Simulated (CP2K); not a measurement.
# CH3Cl3Si (methyltrichlorosilane) at HF/3-21G

Aim: the energy change on altering one bond length of CH3Cl3Si (methyltrichlorosilane) at HF/3-21G, from 2 runs. 

Program for the calculation: CP2K 2026.2.

4 further runs of the same task are left out: 3 that didn't finish, 1 set aside as unsound or not needed.

## (1) The molecule

CH3Cl3Si: 8 atoms, total charge 0, spin state singlet. SMILES: `C[Si](Cl)(Cl)Cl`. Geometry: relaxed at PBE0-D4/def2-TZVP.

Bond lengths: C1–Si2 1.841 Å, Si2–Cl3 2.039 Å, Si2–Cl4 2.039 Å, Si2–Cl5 2.039 Å, C1–H6 1.092 Å, C1–H7 1.092 Å, C1–H8 1.092 Å. Some angles: C1–Si2–Cl3 110.7°, C1–Si2–Cl4 110.7°, C1–Si2–Cl5 110.6°, Cl3–Si2–Cl4 108.3°, Cl3–Si2–Cl5 108.3°, Cl4–Si2–Cl5 108.3°, Si2–C1–H6 110.0°, Si2–C1–H7 110.0°, Si2–C1–H8 110.0°, H6–C1–H7 109.0°.

## (2) A single-point energy at HF/3-21G

Contents of mol.inp:

```
&FORCE_EVAL
  METHOD Quickstep
  &DFT
    BASIS_SET_FILE_NAME ./3_21g.basis
    POTENTIAL_FILE_NAME POTENTIAL
    &QS
      METHOD GAPW
      EPS_DEFAULT 1.0E-10
    &END
    &MGRID
      CUTOFF 280
      REL_CUTOFF 50
      NGRIDS 4
    &END
    &POISSON
      PERIODIC NONE
      POISSON_SOLVER MULTIPOLE
    &END
    &SCF
      SCF_GUESS ATOMIC
      EPS_SCF 1.0E-07
      MAX_SCF 100
      ADDED_MOS 5
      &DIAGONALIZATION
        ALGORITHM STANDARD
      &END
      &MIXING
        METHOD DIRECT_P_MIXING
        ALPHA 0.4
      &END
    &END
    &XC
      &XC_FUNCTIONAL NONE
      &END
      &HF
        FRACTION 1
        &SCREENING
          EPS_SCHWARZ 1.0E-10
        &END
        &MEMORY
          MAX_MEMORY 1050
        &END
      &END
    &END
    &PRINT
      &MOMENTS
        PERIODIC F
        REFERENCE COM
        MAX_MOMENT 1
      &END
      &MO ON
        ENERGIES T
        OCCUPATION_NUMBERS T
        NDIGITS 6
        &EACH
          QS_SCF 0
        &END
        ADD_LAST NUMERIC
      &END
      &LOWDIN ON
      &END
      &HIRSHFELD OFF
      &END
    &END
  &END
  &SUBSYS
    &CELL
      ABC 11 10.6 11.1
      PERIODIC NONE
    &END
    &COORD
      C      4.432200     4.591500     6.594800
      Si     5.730000     5.069000     5.380000
      Cl     7.521500     4.231100     5.875100
      Cl     5.227000     4.441600     3.506500
      Cl     5.962300     7.094100     5.334900
      H      4.316600     3.505900     6.609500
      H      4.712800     4.932200     7.593500
      H      3.478500     5.046300     6.319500
    &END
    &KIND C
      BASIS_SET 3-21G
      POTENTIAL ALL
      LEBEDEV_GRID 194
      RADIAL_GRID 100
    &END
    &KIND Si
      BASIS_SET 3-21G
      POTENTIAL ALL
      LEBEDEV_GRID 194
      RADIAL_GRID 100
    &END
    &KIND Cl
      BASIS_SET 3-21G
      POTENTIAL ALL
      LEBEDEV_GRID 194
      RADIAL_GRID 100
    &END
    &KIND H
      BASIS_SET 3-21G
      POTENTIAL ALL
      LEBEDEV_GRID 194
      RADIAL_GRID 100
    &END
  &END
&END

&GLOBAL
  PROJECT_NAME mol
  RUN_TYPE ENERGY
  PRINT_LEVEL MEDIUM
&END
```

Launch:

```bash
$ OMP_NUM_THREADS=1 cp2k.psmp mol.inp > mol.out
```

What it wrote, shortened:

```text
CP2K| version string:                                       CP2K version 2026.2
[...]
 GLOBAL| Method name                                                        CP2K
[...]
 GLOBAL| Run type                                                         ENERGY
[...]
 DFT| Spin restricted Kohn-Sham (RKS) calculation                            RKS
 DFT| Multiplicity                                                             1
[...]
 DFT| Charge                                                                   0
[...]
 QS| Method:                                                                GAPW
[...]
 QS| Density cutoff [a.u.]:                                                140.0
[...]
 QS| Relative density cutoff [a.u.]:                                        25.0
[...]
                             - Atoms:                                          8
[...]
                             - Spherical basis functions:                     67
[...]
 Number of electrons:                                                         74
[...]
     1 P_Mix/Diag. 0.40E+00    1.7     0.56012393     -1699.9324570570 -1.70E+03
[...]
    16 DIIS/Diag.  0.26E-07    0.4     0.00000002     -1698.8278615948  0.00E+00
  *** SCF run converged in    16 steps ***
[...]
  Overlap energy of the core charge distribution:               0.00000255071914
  Self energy of the core charge distribution:               -755.53185493051467
  Core Hamiltonian energy:                                   -956.04225362748889
  Hartree energy:                                             209.16805880358257
  Exchange-correlation energy:                                  0.00000000000000
  Hartree-Fock Exchange energy:                              -109.30619511151514
[...]
                     Mulliken Population Analysis
 #  Atom  Element  Kind  Atomic population                           Net charge
       1     C        1          7.094913                             -1.094913
       2     Si       2         12.557255                              1.442745
       3     Cl       3         17.385978                             -0.385978
       4     Cl       3         17.385828                             -0.385828
       5     Cl       3         17.384661                             -0.384661
       6     H        4          0.730826                              0.269174
       7     H        4          0.730348                              0.269652
       8     H        4          0.730191                              0.269809
 # Total charge                             74.000000                  0.000000
[...]
  Dipole moment [Debye]
    X= -0.2384802E+01 Y= -0.8687894E+00 Z=  0.2229777E+01  Total=      3.3784584
 ENERGY| Total FORCE_EVAL ( QS ) energy [hartree]          -1698.827861594764272
[...]
```

Run time: 8.4 s. Hardware: 1 thread of Arm Neoverse V1, shared host; peak memory 0.66 GiB.

## (3) The distorted shape, same level

Contents of calc.inp:

```
&global
   project calc
   run_type ENERGY
   print_level MEDIUM
&end global

&force_eval
   method Quickstep
   &dft
      basis_set_file_name ./3_21g.basis
      potential_file_name POTENTIAL
      ! Quickstep
      &qs
         method GAPW
         eps_default 1.0E-10
      &end qs
      &mgrid
         cutoff 280
         rel_cutoff 50
         ngrids 4
      &end mgrid
      &poisson
         periodic NONE
         poisson_solver MULTIPOLE
      &end poisson
      ! self-consistent field
      &scf
         scf_guess ATOMIC
         eps_scf 1.0E-07
         max_scf 80
         added_mos 10
         &diagonalization
            algorithm STANDARD
         &end diagonalization
         &mixing
            method DIRECT_P_MIXING
            alpha 0.4
         &end mixing
      &end scf
      ! functional
      &xc
         &xc_functional NONE
         &end xc_functional
         &hf
            fraction 1
            &screening
               eps_schwarz 1.0E-10
            &end screening
            &memory
               max_memory 1050
            &end memory
         &end hf
      &end xc
      &print
         &moments
            periodic F
            reference COM
            max_moment 1
         &end moments
         &mo ON
            energies T
            occupation_numbers T
            ndigits 6
            &each
               qs_scf 0
            &end each
            add_last NUMERIC
         &end mo
         &lowdin ON
         &end lowdin
         &hirshfeld OFF
         &end hirshfeld
      &end print
   &end dft
   ! structure
   &subsys
      &cell
         abc 11 10.6 12.6
         periodic NONE
      &end cell
      &coord
         C      4.432200     4.591500     8.094194
         Si     5.730000     5.069000     6.879394
         Cl     7.521500     4.231100     7.374494
         Cl     4.824603     3.939684     3.507105
         Cl     5.962300     7.094100     6.834294
         H      4.316600     3.505900     8.108894
         H      4.712800     4.932200     9.092894
         H      3.478500     5.046300     7.818894
      &end coord
      &kind C
         basis_set 3-21G
         potential ALL
         lebedev_grid 194
         radial_grid 100
      &end kind
      &kind Si
         basis_set 3-21G
         potential ALL
         lebedev_grid 194
         radial_grid 100
      &end kind
      &kind Cl
         basis_set 3-21G
         potential ALL
         lebedev_grid 194
         radial_grid 100
      &end kind
      &kind H
         basis_set 3-21G
         potential ALL
         lebedev_grid 194
         radial_grid 100
      &end kind
   &end subsys
&end force_eval
```

Launch:

```bash
$ OMP_NUM_THREADS=1 cp2k.psmp -i calc.inp -o calc.out
```

What it wrote, shortened:

```text
CP2K| version string:                                       CP2K version 2026.2
[...]
 GLOBAL| Method name                                                        CP2K
[...]
 GLOBAL| Run type                                                         ENERGY
[...]
 DFT| Spin restricted Kohn-Sham (RKS) calculation                            RKS
 DFT| Multiplicity                                                             1
[...]
 DFT| Charge                                                                   0
[...]
 QS| Method:                                                                GAPW
[...]
 QS| Density cutoff [a.u.]:                                                140.0
[...]
 QS| Relative density cutoff [a.u.]:                                        25.0
[...]
                             - Atoms:                                          8
[...]
                             - Spherical basis functions:                     67
[...]
 Number of electrons:                                                         74
[...]
     1 P_Mix/Diag. 0.40E+00    1.6     0.53791301     -1699.3630078820 -1.70E+03
[...]
    22 DIIS/Diag.  0.31E-07    0.4     0.00000005     -1698.6881343243 -6.82E-13
  *** SCF run converged in    22 steps ***
[...]
  Overlap energy of the core charge distribution:               0.00000254149890
  Self energy of the core charge distribution:               -755.53185493051467
  Core Hamiltonian energy:                                   -956.40907313614491
  Hartree energy:                                             209.64982151500610
  Exchange-correlation energy:                                  0.00000000000000
  Hartree-Fock Exchange energy:                              -109.10273392190967
[...]
  Dipole moment [Debye]
    X= -0.5446384E+00 Y=  0.1439126E+01 Z=  0.9107364E+01  Total=      9.2364382
 ENERGY| Total FORCE_EVAL ( QS ) energy [hartree]          -1698.688134324268049
[...]
```

Run time: 10 s. Hardware: 1 thread of Arm Neoverse V1, shared host; peak memory 0.69 GiB.

## (4) Summary of results

At HF/3-21G:

```
                                                           quantity           value
                                          first shape: total energy  -1698.82786 Eh
                                         first shape: dipole moment          3.38 D
                                           first shape: HOMO energy       -12.94 eV
                                           first shape: LUMO energy         3.39 eV
                                         first shape: HOMO–LUMO gap        16.33 eV
                                      distorted shape: total energy  -1698.68813 Eh
                                     distorted shape: dipole moment          9.24 D
                                       distorted shape: HOMO energy        -9.44 eV
                                       distorted shape: LUMO energy        -2.72 eV
                                     distorted shape: HOMO–LUMO gap         6.72 eV
energy change with the Si2–Cl4 bond stretched from 2.039 to 3.670 Å        3.802 eV
```

In words: One bond (distorted shape) is far stretched, which a spin-restricted single reference describes badly; a broken-symmetry solution may lie lower. With the Si2–Cl4 bond stretched from 2.039 to 3.670 Å the energy rises by 3.80 eV (367 kJ/mol). The first shape isn't relaxed at this level, so the change isn't measured from a minimum. A restricted reference can't describe the breaking bond well at this length.
